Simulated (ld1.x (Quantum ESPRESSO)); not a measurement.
# Pseudopotential generation for Eu: ultrasoft, LDA (PW92)

Task: generate the file, and judge it by its errors in other configurations, its logarithmic derivatives, its ghosts and its cutoff.

Program: ld1.x (Quantum ESPRESSO) 7.5. Reference atom: LDA (PW92), scalar-relativistic, spherical and spin-unpolarised. All values are calculated.

### 1 The atom and the settings

The settings as typed:

```json
{
 "element": "europium (Eu, Z = 63)",
 "type": "ultrasoft",
 "frozen core": "[Kr] 4d10",
 "valence charge": "17",
 "reference configuration": "4f7 5s2 5p6 5d0 6s2 6p0",
 "partial waves": "5s (bound): rcut 1.75, rcutus 1.95 bohr; 6s (bound): rcut 1.75, rcutus 1.95 bohr; 5p (bound): rcut 2.65, rcutus 2.95 bohr; 6p (bound, empty): rcut 2.65, rcutus 2.95 bohr; 5d (bound, empty): rcut 1.95, rcutus 2.40 bohr; 5d channel at 0.55 Ry: rcut 1.95, rcutus 2.40 bohr; 4f (bound): rcut 1.10, rcutus 1.30 bohr; 4f channel at 0.2 Ry: rcut 1.10, rcutus 1.30 bohr",
 "local potential": "all-electron potential smoothed inside 1.75 bohr (lloc = -1)",
 "core correction": "a·sin(br)/r model core, default radius (core density twice the valence density)",
 "augmentation charge": "PSQ, inside the norm-conserving radii"
}
```

The outer shells as boxes (Hund's rule for the drawing; the calculation is spin-unpolarised):

```
[Kr] core
4d [↑↓][↑↓][↑↓][↑↓][↑↓]
4f [↑ ][↑ ][↑ ][↑ ][↑ ][↑ ][↑ ]
5s [↑↓]
5p [↑↓][↑↓][↑↓]
5d [  ][  ][  ][  ][  ]
6s [↑↓]
6p [  ][  ][  ]
```

The nodes and maxima of the atom's own shells, from an earlier all-electron run, set the scale for the radii.

All-electron outer shells of the reference configuration (LDA (PW92), scalar-relativistic, ld1.x):

```tsv
shell	level (eV)	outermost node (bohr)	outermost maximum (bohr)
4p	-257.76	0.30	0.55
4d	-134.70	0.27	0.57
5s	-44.80	0.67	1.23
5p	-23.88	0.72	1.41
6s	-3.76	1.66	3.56
4f	-2.92	–	0.59
5d	-1.71	0.82	2.19
6p	-1.24	2.02	4.93
```

### 2 Generation

File Eu.in:

```
 &input
   title='Eu', zed=63., rel=1, dft='PW', iswitch=3,
   config='[Xe] 4f7 5d0 6s2 6p0',
   nld=4, rlderiv=3.20, eminld=-5.0, emaxld=5.0, deld=0.02
 /
 &inputp
   pseudotype=3, tm=.true., lloc=-1, rcloc=1.75,
   nlcc=.true.,
   which_augfun='PSQ', rmatch_augfun_nc=.true.,
   file_pseudopw='Eu.UPF', file_wfcaegen='ae.wfc', file_wfcncgen='nc.wfc', file_beta='beta', file_chi='chi', file_wfcusgen='us.wfc'
 /
8
5S  1  0   2.00   0.00  1.75  1.95  0.0
6S  2  0   2.00   0.00  1.75  1.95  0.0
5P  2  1   6.00   0.00  2.65  2.95  0.0
6P  3  1   0.00   0.00  2.65  2.95  0.0
5D  3  2   0.00   0.00  1.95  2.40  0.0
5D  3  2   0.00   0.55  1.95  2.40  0.0
4F  4  3   7.00   0.00  1.10  1.30  0.0
4F  4  3   0.00   0.20  1.10  1.30  0.0
 &test
   configts(1)='4f7 5s2 5p6 5d0 6s2 6p0'
 /
```

Run with:

```console
ld1.x < Eu.in > Eu.out
```

The output, Eu.out (without the banner and most projector matrices):

```text
     Program LD1 v.7.5
     --------------------------- All-electron run ----------------------------

     Eu
     scalar relativistic calculation

     atomic number is 63.00
     dft =PW   lsd =0 sic =0 latt =0  beta=0.20 tr2=1.0E-14
     Exchange-correlation= PW
                           (   1   4   0   0   0   0   0)
     mesh =1261 r(mesh) = 100.16965 a.u. xmin = -7.00 dx = 0.01250
     1 Ry =  13.60569312 eV, c = 137.03599908

     n l     nl                  e(Ry)          e(Ha)          e(eV)
     1 0     1S 1( 2.00)     -3551.8301     -1775.9150    -48325.1098
     2 0     2S 1( 2.00)      -583.3346      -291.6673     -7936.6710
     2 1     2P 1( 6.00)      -519.9545      -259.9773     -7074.3417
     3 0     3S 1( 2.00)      -128.3253       -64.1627     -1745.9549
     3 1     3P 1( 6.00)      -108.6015       -54.3007     -1477.5987
     4 0     4S 1( 2.00)       -25.4370       -12.7185      -346.0873
     4 1     4P 1( 6.00)       -18.9448        -9.4724      -257.7570
     3 2     3D 1(10.00)       -82.1746       -41.0873     -1118.0420
     5 0     5S 1( 2.00)        -3.2924        -1.6462       -44.7948
     5 1     5P 1( 6.00)        -1.7548        -0.8774       -23.8753
     4 2     4D 1(10.00)        -9.8999        -4.9500      -134.6952
     4 3     4F 1( 7.00)        -0.2145        -0.1072        -2.9177
     5 2     5D 1( 0.00)        -0.1259        -0.0629        -1.7125
     6 0     6S 1( 2.00)        -0.2767        -0.1383        -3.7646
     6 1     6P 1( 0.00)        -0.0914        -0.0457        -1.2436

     final scf error:  6.5E-15 reached in  37 iterations

     Etot =  -21673.361123 Ry,  -10836.680561 Ha, -294881.100381 eV

     Ekin =   23215.548818 Ry,   11607.774409 Ha,  315863.632894 eV
     Encl =  -52843.674938 Ry,  -26421.837469 Ha, -718974.824694 eV
     Eh   =    8423.955809 Ry,    4211.977905 Ha,  114613.757626 eV
     Exc  =    -469.190812 Ry,    -234.595406 Ha,   -6383.666205 eV

     normalization and overlap integrals

     s(1S/1S) =  1.000000  <r> =   0.0223  <r2> =    0.0007  r(max) =   0.0142
     s(2S/2S) =  1.000000  <r> =   0.0952  <r2> =    0.0107  r(max) =   0.0806
     s(2P/2P) =  1.000000  <r> =   0.0839  <r2> =    0.0086  r(max) =   0.0652
     s(3S/3S) =  1.000000  <r> =   0.2498  <r2> =    0.0713  r(max) =   0.2304
     s(3P/3P) =  1.000000  <r> =   0.2482  <r2> =    0.0714  r(max) =   0.2247
     s(4S/4S) =  1.000000  <r> =   0.5663  <r2> =    0.3621  r(max) =   0.5256
     s(4P/4P) =  1.000000  <r> =   0.5997  <r2> =    0.4093  r(max) =   0.5526
     s(3D/3D) =  1.000000  <r> =   0.2260  <r2> =    0.0601  r(max) =   0.1839
     s(5S/5S) =  1.000000  <r> =   1.3796  <r2> =    2.1448  r(max) =   1.2298
     s(5P/5P) =  1.000000  <r> =   1.6321  <r2> =    3.0372  r(max) =   1.4111
     s(4D/4D) =  1.000000  <r> =   0.6545  <r2> =    0.4974  r(max) =   0.5737
     s(4F/4F) =  1.000001  <r> =   0.9767  <r2> =    1.3448  r(max) =   0.5882
     s(5D/5D) =  1.000000  <r> =   3.3092  <r2> =   13.8159  r(max) =   2.1855
     s(6S/6S) =  1.000000  <r> =   4.2075  <r2> =   20.1456  r(max) =   3.5586
     s(6P/6P) =  1.000000  <r> =   5.9225  <r2> =   40.3344  r(max) =   4.9252

     ------------------------ End of All-electron run ------------------------

     --------------------- Generating US pseudopotential ---------------------

      Generating local potential from pseudized AE potential:
      Matching radius rcloc =   1.7500

      Local pseudo, rcloc= 1.745 Estimated cut-off energy=     8.19 Ry

      Computing core charge for nlcc:

       r > 0.87 : true rho core
       r < 0.87 : rho core = a sin(br)/r    a=  34.85  b=   3.07

      Integrated core pseudo-charge :  13.02
      Wfc-us  5S rcutus= 1.929  Estimated cut-off energy=    14.24 Ry
      Wfc-us  6S rcutus= 1.929  Estimated cut-off energy=    26.97 Ry
      Wfc-us  5P rcutus= 2.950  Estimated cut-off energy=    10.01 Ry
      Wfc-us  6P rcutus= 2.950  Estimated cut-off energy=    18.80 Ry
      Wfc-us  5D rcutus= 2.415  Estimated cut-off energy=    19.15 Ry
      Wfc-us  5D rcutus= 2.415  Estimated cut-off energy=    21.07 Ry
      Wfc-us  4F rcutus= 1.293  Estimated cut-off energy=    94.45 Ry
      Wfc-us  4F rcutus= 1.293  Estimated cut-off energy=    98.22 Ry

     Q pseudized with Bessel functions
     Expected ecutrho=     480.0457 due to l1=  3   l2=  3

     ------------------- End of pseudopotential generation -------------------

     [... the all-electron block is printed once more ...]


     Computing logarithmic derivative in   3.19995
     Computing logarithmic derivative in   3.19995
     Computing the partial wave expansion
     R is outside the sphere for l=    0 j= 0.00
     R is outside the sphere for l=    0 j= 0.00
     R is outside the sphere for l=    1 j= 0.00
     R is outside the sphere for l=    1 j= 0.00
     R is outside the sphere for l=    2 j= 0.00
     R is outside the sphere for l=    2 j= 0.00
     R is outside the sphere for l=    3 j= 0.00
     R is outside the sphere for l=    3 j= 0.00

     ---------------------- Testing the pseudopotential ----------------------

     Eu
     scalar relativistic calculation

     atomic number is 63.00   valence charge is 17.00
     dft =PW   lsd =0 sic =0 latt =0  beta=0.20 tr2=1.0E-14
     mesh =1261 r(mesh) = 100.16965 xmin = -7.00 dx = 0.01250

     n l     nl             e AE (Ry)        e PS (Ry)    De AE-PS (Ry)
     4 3     4F   1( 7.00)       -0.21445       -0.21442       -0.00003
     1 0     5S   1( 2.00)       -3.29236       -3.29233       -0.00002
     2 1     5P   1( 6.00)       -1.75480       -1.75478       -0.00002
     3 2     5D   1( 0.00)       -0.12587       -0.12586       -0.00001
     2 0     6S   1( 2.00)       -0.27670       -0.27669       -0.00001
     3 1     6P   1( 0.00)       -0.09140       -0.09140       -0.00000

     eps = 4.0E-16  iter = 10

     Etot =  -21673.361123 Ry,  -10836.680561 Ha, -294881.100381 eV
     Etotps =  -225.817892 Ry,    -112.908946 Ha,   -3072.408945 eV

     Ekin =      65.684536 Ry,      32.842268 Ha,     893.683635 eV
     Encl =    -448.427741 Ry,    -224.213870 Ha,   -6101.170231 eV
     Ehrt =     180.040334 Ry,      90.020167 Ha,    2449.573541 eV
     Ecxc =     -60.772820 Ry,     -30.386410 Ha,    -826.856341 eV
     (Ecc =     -30.348898 Ry,     -15.174449 Ha,    -412.917798 eV)
     Epseu=      37.657799 Ry,      18.828899 Ha,     512.360451 eV

     ---------------------- End of pseudopotential test ----------------------
```

Run time: 3.3 s. Hardware: 1 thread of Neoverse-V1, shared host. This counts the later configuration tests of the new file too.

Partial waves on a coarse radial grid (AE all-electron, PS pseudo):

| r (bohr) | 4f AE | 4f PS | 5d AE | 5d PS |
| --- | --- | --- | --- | --- |
| 0.148 | 0.1821 | 0.0031 | 0.1452 | 0.0013 |
| 0.295 | 0.6478 | 0.0431 | -0.0527 | 0.0096 |
| 0.443 | 0.9470 | 0.1738 | -0.2147 | 0.0309 |
| 0.590 | 1.0249 | 0.3934 | -0.1953 | 0.0682 |
| 0.738 | 0.9811 | 0.6249 | -0.0767 | 0.1218 |
| 0.885 | 0.8897 | 0.7620 | 0.0666 | 0.1883 |
| 1.033 | 0.7859 | 0.7663 | 0.2007 | 0.2630 |
| 1.180 | 0.6867 | 0.6869 | 0.3109 | 0.3382 |
| 1.328 | 0.5967 | 0.5967 | 0.3970 | 0.4082 |
| 1.475 | 0.5184 | 0.5184 | 0.4601 | 0.4666 |
| 1.623 | 0.4504 | 0.4504 | 0.5047 | 0.5111 |
| 1.770 | 0.3926 | 0.3926 | 0.5339 | 0.5404 |
| 1.918 | 0.3429 | 0.3429 | 0.5515 | 0.5566 |
| 2.065 | 0.3007 | 0.3007 | 0.5598 | 0.5626 |
| 2.213 | 0.2643 | 0.2643 | 0.5614 | 0.5621 |
| 2.360 | 0.2333 | 0.2333 | 0.5577 | 0.5577 |
| 2.508 | 0.2065 | 0.2065 | 0.5502 | 0.5502 |
| 2.655 | 0.1835 | 0.1835 | 0.5401 | 0.5401 |
| 2.802 | 0.1636 | 0.1636 | 0.5280 | 0.5280 |
| 2.950 | 0.1462 | 0.1462 | 0.5144 | 0.5144 |
| 3.098 | 0.1310 | 0.1310 | 0.5000 | 0.5000 |
| 3.245 | 0.1178 | 0.1178 | 0.4850 | 0.4850 |
| 3.393 | 0.1062 | 0.1062 | 0.4696 | 0.4696 |
| 3.540 | 0.0960 | 0.0960 | 0.4541 | 0.4541 |
| 3.688 | 0.0868 | 0.0868 | 0.4384 | 0.4384 |
| 3.835 | 0.0788 | 0.0788 | 0.4229 | 0.4229 |

### 3 Configuration tests

File Eu.test.in:

```
 &input
   title='Eu', zed=63., rel=1, dft='PW', iswitch=2,
   config='[Xe] 4f7 5d0 6s2 6p0'
 /
 &test
   file_pseudo='Eu.UPF', nconf=10,
   configts(1)='4f7 5s2 5p6 5d0 6s2 6p0',
   configts(2)='4f7 5s2 5p6 5d0 6s1 6p0',
   configts(3)='4f7 5s2 5p6 5d0 6s0 6p0',
   configts(4)='4f6 5s2 5p6 5d0 6s0 6p0',
   configts(5)='4f7 5s2 5p6 5d0 6s1.5 6p0',
   configts(6)='4f7 5s2 5p6 5d1 6s1 6p0',
   configts(7)='4f7 5s2 5p6 5d0.5 6s1.5 6p0',
   configts(8)='4f6 5s2 5p6 5d1 6s1 6p0',
   configts(9)='4f7 5s2 5p6 5d0 6s2 6p0', lsdts(9)=1,
   configts(10)='4f7 5s2 5p6 5d0 6s1 6p0', lsdts(10)=1
 /
```

Run with:

```console
ld1.x < Eu.test.in > Eu.test.out
```

Eu.test.out, the pseudopotential blocks, each with the warnings that came before it:

```text
     ---------------------- Testing the pseudopotential ----------------------

     Eu
     scalar relativistic calculation

     atomic number is 63.00   valence charge is 17.00
     dft =PW   lsd =0 sic =0 latt =0  beta=0.20 tr2=1.0E-14
     mesh =1261 r(mesh) = 100.16965 xmin = -7.00 dx = 0.01250

     n l     nl             e AE (Ry)        e PS (Ry)    De AE-PS (Ry)
     4 3     4F   1( 7.00)       -0.21445       -0.21442       -0.00003
     1 0     5S   1( 2.00)       -3.29236       -3.29233       -0.00002
     2 1     5P   1( 6.00)       -1.75480       -1.75478       -0.00002
     3 2     5D   1( 0.00)       -0.12587       -0.12586       -0.00001
     2 0     6S   1( 2.00)       -0.27670       -0.27669       -0.00001
     3 1     6P   1( 0.00)       -0.09140       -0.09140       -0.00000

     eps = 4.2E-16  iter = 10

     Etot =  -21673.361122 Ry,  -10836.680561 Ha, -294881.100369 eV
     Etotps =  -225.817892 Ry,    -112.908946 Ha,   -3072.408945 eV

     Ekin =      65.684536 Ry,      32.842268 Ha,     893.683635 eV
     Encl =    -448.427741 Ry,    -224.213870 Ha,   -6101.170231 eV
     Ehrt =     180.040334 Ry,      90.020167 Ha,    2449.573541 eV
     Ecxc =     -60.772820 Ry,     -30.386410 Ha,    -826.856341 eV
     (Ecc =     -30.348898 Ry,     -15.174449 Ha,    -412.917798 eV)
     Epseu=      37.657799 Ry,      18.828899 Ha,     512.360451 eV

     ---------------------- End of pseudopotential test ----------------------

     ---------------------- Testing the pseudopotential ----------------------

     Eu
     [...]
     n l     nl             e AE (Ry)        e PS (Ry)    De AE-PS (Ry)
     4 3     4F   1( 7.00)       -0.67492       -0.67139       -0.00353
     1 0     5S   1( 2.00)       -3.75757       -3.75401       -0.00356
     2 1     5P   1( 6.00)       -2.21828       -2.21483       -0.00345
     3 2     5D   1( 0.00)       -0.54173       -0.54080       -0.00093
     2 0     6S   1( 1.00)       -0.64583       -0.64556       -0.00027
     3 1     6P   1( 0.00)       -0.40275       -0.40399        0.00124

     eps = 4.3E-15  iter = 17

     Etot =  -21672.903842 Ry,  -10836.451921 Ha, -294874.878758 eV
     Etotps =  -225.360545 Ry,    -112.680272 Ha,   -3066.186413 eV
     dEtot_ae =       0.457280 Ry
     dEtot_ps =       0.457348 Ry,   Delta E=      -0.000068 Ry

     [...]
     ---------------------- End of pseudopotential test ----------------------

     ---------------------- Testing the pseudopotential ----------------------

     Eu
     [...]
     n l     nl             e AE (Ry)        e PS (Ry)    De AE-PS (Ry)
     4 3     4F   1( 7.00)       -1.20862       -1.19571       -0.01291  !
     1 0     5S   1( 2.00)       -4.29760       -4.28367       -0.01393  !
     2 1     5P   1( 6.00)       -2.75379       -2.74113       -0.01265  !
     3 2     5D   1( 0.00)       -1.01304       -1.00803       -0.00501  !
     2 0     6S   1( 0.00)       -1.02694       -1.02525       -0.00169
     3 1     6P   1( 0.00)       -0.71703       -0.72351        0.00648  !

     eps = 2.6E-15  iter = 13

     Etot =  -21672.063311 Ry,  -10836.031655 Ha, -294863.442746 eV
     Etotps =  -224.520542 Ry,    -112.260271 Ha,   -3054.757589 eV
     dEtot_ae =       1.297811 Ry
     dEtot_ps =       1.297351 Ry,   Delta E=       0.000461 Ry

     [...]
     ---------------------- End of pseudopotential test ----------------------

     BEWARE! Errors in PS-KS equations
     Warning: n=1, l=0 expected 0 nodes, found 1
     Warning: n=2, l=0 expected 1 nodes, found 3
     Warning: n=2, l=1 expected 0 nodes, found 1
     ---------------------- Testing the pseudopotential ----------------------

     Eu
     [...]
     n l     nl             e AE (Ry)        e PS (Ry)    De AE-PS (Ry)
     4 3     4F   1( 6.00)       -2.45740       -0.65123       -1.80617  !
     1 0     5S   1( 2.00)       -5.37552       -3.92995       -1.44557  !
     2 1     5P   1( 6.00)       -3.75936       -2.40349       -1.35587  !
     3 2     5D   1( 0.00)       -1.82003       -1.82003        0.00000
     2 0     6S   1( 0.00)       -1.63385       -1.63385        0.00000
     3 1     6P   1( 0.00)       -1.23703       -1.23703        0.00000

     eps = 1.7E-15  iter = 15

     Etot =  -21670.246432 Ry,  -10835.123216 Ha, -294838.722857 eV
     Etotps =   -56.537155 Ry,     -28.268578 Ha,    -769.227183 eV
     dEtot_ae =       3.114690 Ry
     dEtot_ps =     169.280737 Ry,   Delta E=    -166.166048 Ry

     [...]
     ---------------------- End of pseudopotential test ----------------------

     ---------------------- Testing the pseudopotential ----------------------

     Eu
     [...]
     n l     nl             e AE (Ry)        e PS (Ry)    De AE-PS (Ry)
     4 3     4F   1( 7.00)       -0.43396       -0.43278       -0.00118
     1 0     5S   1( 2.00)       -3.51410       -3.51295       -0.00115
     2 1     5P   1( 6.00)       -1.97597       -1.97477       -0.00120
     3 2     5D   1( 0.00)       -0.32439       -0.32413       -0.00025
     2 0     6S   1( 1.50)       -0.45553       -0.45546       -0.00008
     3 1     6P   1( 0.00)       -0.24072       -0.24111        0.00039

     eps = 9.8E-16  iter = 12

     Etot =  -21673.178696 Ry,  -10836.589348 Ha, -294878.618338 eV
     Etotps =  -225.635426 Ry,    -112.817713 Ha,   -3069.926368 eV
     dEtot_ae =       0.182426 Ry
     dEtot_ps =       0.182466 Ry,   Delta E=      -0.000040 Ry

     [...]
     ---------------------- End of pseudopotential test ----------------------

     ---------------------- Testing the pseudopotential ----------------------

     Eu
     [...]
     n l     nl             e AE (Ry)        e PS (Ry)    De AE-PS (Ry)
     4 3     4F   1( 7.00)       -0.14257       -0.15492        0.01235  !
     1 0     5S   1( 2.00)       -3.21402       -3.22253        0.00851  !
     2 1     5P   1( 6.00)       -1.68106       -1.68878        0.00772  !
     3 2     5D   1( 1.00)       -0.08772       -0.08793        0.00021
     2 0     6S   1( 1.00)       -0.25369       -0.25326       -0.00043
     3 1     6P   1( 0.00)       -0.08324       -0.08188       -0.00136

     eps = 3.5E-15  iter = 15

     Etot =  -21673.201889 Ry,  -10836.600945 Ha, -294878.933899 eV
     Etotps =  -225.658982 Ry,    -112.829491 Ha,   -3070.246857 eV
     dEtot_ae =       0.159233 Ry
     dEtot_ps =       0.158911 Ry,   Delta E=       0.000322 Ry

     [...]
     ---------------------- End of pseudopotential test ----------------------

     ---------------------- Testing the pseudopotential ----------------------

     Eu
     [...]
     n l     nl             e AE (Ry)        e PS (Ry)    De AE-PS (Ry)
     4 3     4F   1( 7.00)       -0.17312       -0.18030        0.00717  !
     1 0     5S   1( 2.00)       -3.24764       -3.25283        0.00518  !
     2 1     5P   1( 6.00)       -1.71266       -1.71732        0.00465
     3 2     5D   1( 0.50)       -0.10318       -0.10356        0.00038
     2 0     6S   1( 1.50)       -0.26300       -0.26289       -0.00011
     3 1     6P   1( 0.00)       -0.08574       -0.08502       -0.00073

     eps = 6.0E-15  iter = 13

     Etot =  -21673.283385 Ry,  -10836.641692 Ha, -294880.042703 eV
     Etotps =  -225.740245 Ry,    -112.870122 Ha,   -3071.352492 eV
     dEtot_ae =       0.077737 Ry
     dEtot_ps =       0.077648 Ry,   Delta E=       0.000089 Ry

     [...]
     ---------------------- End of pseudopotential test ----------------------
```


Excitation and ionisation energies from 4f7 5s2 5p6 5d0 6s2 6p0, with the error of the potential.

```tsv
valence configuration	charge	ΔE all-electron (eV)	error AE − PS (meV)
4f7 5s2 5p6 5d0 6s1 6p0	+1	6.222	-0.9
4f7 5s2 5p6 5d0 6s0 6p0	+2	17.658	+6.3
4f7 5s2 5p6 5d0 6s1.5 6p0	+0.5	2.482	-0.5
4f7 5s2 5p6 5d1 6s1 6p0	0	2.166	+4.4
4f7 5s2 5p6 5d0.5 6s1.5 6p0	0	1.058	+1.2
```

### 4 Scattering by logarithmic derivatives

Taken from the files of the generation run. The phase is arctan(r·u′/u) with u = r·R, unwrapped, with energies in Ry. A pole is an energy at which the radial function vanishes at the test radius. The pseudo phase is shifted by a multiple of π to meet the all-electron one at the reference energy. Levels narrower than the energy grid can be missing from the poles. Left out: p, where the overlap operator is not positive , so their phases aren't trusted. The last column is the largest difference on the grid between −1 and +1 Ry.

| channel | radius (bohr) | reference (Ry) | poles AE | poles PS | window around the reference with phases within 0.05 rad (Ry) | largest difference near zero (rad) |
| --- | --- | --- | --- | --- | --- | --- |
| s | 3.20 | -0.28 | -3.27, 1.83 | -3.27, 1.79, 4.60 | below 3.2 | 0.002 |
| d | 3.20 | -0.13 | 0.50, 5.00 | 0.50, 4.77 | the whole range | 0.000 |
| f | 3.20 | -0.21 | -0.19, 2.95 | -0.19, 2.95 | below 5.0 | 0.000 |

Phases (rad) along the scan:

| E (Ry) | s AE | s PS | d AE | d PS |
| --- | --- | --- | --- | --- |
| -5.00 | 1.416 | 1.416 | 1.429 | 1.429 |
| -4.48 | 1.403 | 1.403 | 1.420 | 1.420 |
| -3.96 | 1.385 | 1.385 | 1.410 | 1.410 |
| -3.44 | 1.305 | 1.305 | 1.398 | 1.398 |
| -2.92 | -1.752 | -1.752 | 1.382 | 1.382 |
| -2.40 | -1.794 | -1.794 | 1.360 | 1.360 |
| -1.88 | -1.840 | -1.840 | 1.328 | 1.328 |
| -1.36 | -1.913 | -1.913 | 1.273 | 1.273 |
| -0.84 | -2.069 | -2.069 | 1.147 | 1.147 |
| -0.32 | -2.597 | -2.596 | 0.454 | 0.454 |
| 0.20 | -3.991 | -3.992 | -1.384 | -1.384 |
| 0.72 | -4.473 | -4.474 | -1.646 | -1.646 |
| 1.24 | -4.625 | -4.627 | -1.787 | -1.787 |
| 1.76 | -4.704 | -4.708 | -1.997 | -1.999 |
| 2.28 | -4.761 | -4.769 | -2.767 | -2.795 |
| 2.80 | -4.814 | -4.833 | -4.144 | -4.168 |
| 3.32 | -4.879 | -4.946 | -4.478 | -4.491 |
| 3.84 | -4.984 | -5.727 | -4.595 | -4.607 |
| 4.36 | -5.248 | -7.745 | -4.659 | -4.673 |
| 4.88 | -6.415 | -7.943 | -4.704 | -4.722 |

### 5 Cutoff and ghost test in a Bessel basis

A separate test, outside the generator: the pseudo-atom's Hamiltonian at the reference potential is diagonalised in spherical Bessel functions j_l(qr) that vanish at 20 bohr, with q² up to the cutoff.

No cutoffs are read. The overlap operator is not positive in p (lowest eigenvalue -0.447), so the test is not defined there. The ghost test is not conclusive.

### 6 Outcome

| quantity | value |
| --- | --- |
| cutoffs | not determined |
| bound ghosts | not determined |
| largest test error (AE − PS) | +6.3 meV, for 4f7 5s2 5p6 5d0 6s0 6p0 (4 tests unsolved) |
| largest phase difference near zero energy, channels read | 0.002 rad |
| lowest eigenvalue of the overlap (Bessel basis) | -0.447 (p) |
| density cutoff estimated by the generator | 480 Ry |

What this shows: The overlap operator is not positive definite in p, so a plane-wave run would break down once the basis is large enough. The worst unpolarised test, 4f7 5s2 5p6 5d0 6s0 6p0, is off by 6.3 meV on 17.7 eV; by total energies transferability rates as good where solved. The test run broke off, so later configurations gave nothing; the verdict rests on few tests. No cutoffs are read. Ghosts could not be judged. Near zero energy the phases of the channels with partial waves that could be evaluated agree within 0.002 rad. These are tests on the free atom; a crystal test is still owed.
